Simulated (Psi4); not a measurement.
**CH4Sb (SMILES [CH3][SbH]): UPBE/def2-SVPD (core potential)**

Aim: the vertical electron affinity of CH4Sb at UPBE/def2-SVPD (core potential), from 2 runs. 

The calculation is run with Psi4 1.11.

## (1) The structure to begin with

CH4Sb: 6 atoms, total charge 0, spin state doublet. As SMILES, `[CH3][SbH]`. Geometry: relaxed at PBE0-D4/def2-TZVP.

Bond lengths: C1–Sb2 2.162 Å, C1–H3 1.090 Å, C1–H4 1.089 Å, C1–H5 1.090 Å, Sb2–H6 1.716 Å. Angles: C1–Sb2–H6 92.8°, Sb2–C1–H3 109.9°, Sb2–C1–H4 109.1°, Sb2–C1–H5 109.9°, H3–C1–H4 109.4°, H3–C1–H5 109.1°, H4–C1–H5 109.5°.

## (2) Energy and forces at UPBE/def2-SVPD (core potential)

Contents of run_ase.py:

```python
import numpy as np
from ase.calculators.psi4 import Psi4
from ase import Atoms

a = Atoms(['C', 'Sb', 'H', 'H', 'H', 'H'], positions=[
    [-0.222200, -0.364200, -0.463900],
    [0.247900, 0.031100, 1.609100],
    [-0.906500, 0.396400, -0.840600],
    [-0.691100, -1.344500, -0.542000],
    [0.690200, -0.349600, -1.060500],
    [0.924000, 1.566800, 1.251600],
])
calc = Psi4(atoms=a, method='pbe', basis='def2-SVPD', memory='1600MB', num_threads=1, charge=0, multiplicity=2, label='calc', reference='uks')
calc.psi4.set_options({'puream': True, 'e_convergence': 1e-09, 'd_convergence': 1e-08, 'scf_type': 'pk', 'dft_radial_points': 99, 'dft_spherical_points': 590, 'maxiter': 200})
a.calc = calc

forces = a.get_forces()
print(f'energy: {a.get_potential_energy():.6f} eV')
print('forces / eV A^-1')
print(np.round(forces, 5))
```

Started as:

```bash
$ python run_ase.py
```

calc.dat, shortened:

```text
[...]
    !!!  WARNING: ECP capability is in beta. Please check occupations closely.  !!!
[...]
  Running in c1 symmetry.
[...]
  Nuclear repulsion =   65.498277813028523
[...]
  Multiplicity = 2
[...]
  Nalpha       = 17
  Nbeta        = 16
[...]
   @UKS iter   1:  -280.11521020905735   -1.05791e+00   1.12480e-02 ADIIS/DIIS
[...]
   @UKS iter  13:  -280.63046899107422   -1.53477e-12   4.27272e-09 DIIS
[...]
   @S^2 Expected:                7.500000000E-01
[...]
    Number of basis functions: 84
[...]
  -Total Gradient:
     Atom            X                  Y                   Z
    ------   -----------------  -----------------  -----------------
       1       -0.000599413921    -0.000554245594    -0.002513496428
       2        0.000373737325     0.004185914217    -0.011673809268
       3        0.006457125221    -0.006978967034     0.004489214482
       4        0.004474798049     0.009151912505     0.001434627736
       5       -0.008256394412    -0.000096754692     0.006520282661
       6       -0.002450083935    -0.005708867441     0.001744954290
[...]
```

On the terminal:

```text
energy: -7636.344022 eV
forces / eV A^-1
[[ 0.03082  0.0285   0.12925]
 [-0.01922 -0.21525  0.60029]
 [-0.33204  0.35887 -0.23084]
 [-0.2301  -0.47061 -0.07377]
 [ 0.42456  0.00498 -0.33529]
 [ 0.12599  0.29356 -0.08973]]
```

Run time: 38 s. Hardware: 1 thread of Intel Xeon Platinum 8259CL at 2.50GHz (Skylake/Cascade Lake), shared host; peak memory 0.72 GiB.

## (3) The singlet anion: the energy at PBE/def2-SVPD (core potential)

Contents of input.json:

```json
{
 "schema_name": "qcschema_input",
 "schema_version": 1,
 "molecule": {
  "schema_name": "qcschema_molecule",
  "schema_version": 2,
  "symbols": ["C", "Sb", "H", "H", "H", "H"],
  "geometry": [-0.41989714, -0.68823825, -0.87664395, 0.46846311, 0.05877048, 3.04075831, -1.71303673, 0.74908744, -1.58850378, -1.30598972, -2.54073677, -1.02423156, 1.30428897, -0.66064825, -2.00405456, 1.74610694, 2.96082289, 2.36518122],
  "molecular_charge": -1,
  "molecular_multiplicity": 1,
  "fix_symmetry": "c1",
  "fix_com": true,
  "fix_orientation": true
 },
 "driver": "energy",
 "model": {
  "method": "pbe",
  "basis": "def2-SVPD"
 },
 "keywords": {
  "puream": true,
  "e_convergence": 1e-09,
  "d_convergence": 1e-08,
  "scf_type": "pk",
  "dft_radial_points": 99,
  "dft_spherical_points": 590
 }
}
```

Started as:

```bash
$ psi4 --qcschema input.json -n 1 --memory 1600MB
```

stdout, shortened:

```text
[...]
    !!!  WARNING: ECP capability is in beta. Please check occupations closely.  !!!
[...]
  Running in c1 symmetry.
[...]
  Nuclear repulsion =   65.498277823745198
[...]
  Multiplicity = 1
[...]
  Nalpha       = 17
  Nbeta        = 17
[...]
   @RKS iter   1:  -279.92373470729029   -7.77102e-01   1.24536e-02 ADIIS/DIIS
[...]
   @RKS iter  12:  -280.65516373276523   -2.78533e-12   6.55977e-09 DIIS
[...]
    Orbital Energies [Eh]
    ---------------------
    Doubly Occupied:
       1A     -9.707726     2A     -5.232414     3A     -3.505430
       4A     -3.501636     5A     -3.492236     6A     -0.947150
       7A     -0.945133     8A     -0.936463     9A     -0.933182
      10A     -0.932114    11A     -0.433914    12A     -0.246565
      13A     -0.180139    14A     -0.174640    15A     -0.069328
      16A     -0.015018    17A      0.080818
[...]
  @RKS Final Energy:  -280.65516373276523
   => Energetics <=
    Nuclear Repulsion Energy =             65.4982778237451981
    One-Electron Energy =                -611.4483485272098733
    Two-Electron Energy =                 291.6861301817510821
    DFT Exchange-Correlation Energy =     -26.3912232110516278
    Empirical Dispersion Energy =           0.0000000000000000
    VV10 Nonlocal Energy =                  0.0000000000000000
    Total Energy =                       -280.6551637327652315
[...]
 Multipole Moments:
 ------------------------------------------------------------------------------------
     Multipole            Electronic (a.u.)      Nuclear  (a.u.)        Total (a.u.)
 ------------------------------------------------------------------------------------
 L = 1.  Multiply by 2.5417464519 to convert [e a0] to [Debye]
 Dipole X            :         -8.8065513            8.2866381           -0.5199132
 Dipole Y            :          2.0234974           -2.2691831           -0.2456858
 Dipole Z            :        -65.1963837           62.4259688           -2.7704150
 Magnitude           :                                                    2.8294647
[...]
```

The result, in JSON:

```text
{
 "driver": "energy",
 "model": {
  "method": "pbe",
  "basis": "def2-SVPD"
 },
 "success": true,
 "return_result": -280.65516373276523,
 "properties": {
  "calcinfo_nbasis": 84,
  "calcinfo_nmo": 84,
  "calcinfo_nalpha": 17,
  "calcinfo_nbeta": 17,
  "calcinfo_natom": 6,
  "nuclear_repulsion_energy": 65.4982778237452,
  "return_energy": -280.65516373276523,
  "scf_one_electron_energy": -611.4483485272099,
  "scf_two_electron_energy": 291.6861301817511,
  "scf_xc_energy": -26.391223211051628,
  "scf_dipole_moment": [-0.5199131587214154, -0.24568579304169136, -2.7704149868087597],
  "scf_total_energy": -280.65516373276523,
  "scf_iterations": 12
 }
}
```

It took 20 s on 1 thread of Intel Xeon Platinum 8259CL at 2.50GHz (Skylake/Cascade Lake), shared host; peak memory 0.71 GiB.

## (4) Results

At UPBE/def2-SVPD (core potential):

```
                                         quantity          value
                      doublet CH4Sb: total energy  -280.63047 Eh
                     doublet CH4Sb: dipole moment         0.74 D
doublet CH4Sb: HOMO energy (highest over α and β)       -4.82 eV
 doublet CH4Sb: LUMO energy (lowest over α and β)       -3.53 eV
                              doublet CH4Sb: ⟨S²⟩          0.753
          doublet CH4Sb: largest force on an atom     0.638 eV/Å
                      singlet anion: total energy  -280.65516 Eh
                       singlet anion: HOMO energy        2.20 eV
                       singlet anion: LUMO energy        3.95 eV
                     singlet anion: HOMO–LUMO gap        1.75 eV
vertical electron affinity (to the singlet anion)       0.672 eV
```

In words: At fixed nuclei the extra electron is bound by 0.67 eV (64.8 kJ/mol). The largest force (doublet CH4Sb) is 0.64 eV/Å: the shape isn't a stationary point for this species at this level. The HOMO of this anion lies above zero, so its frontier levels hang on the basis. The HOMO (singlet anion) lies at positive energy, 2.20 eV, as semi-local functionals often give for anions: either the electron is unbound or self-interaction and a compact basis push the level up; values depend on the basis.
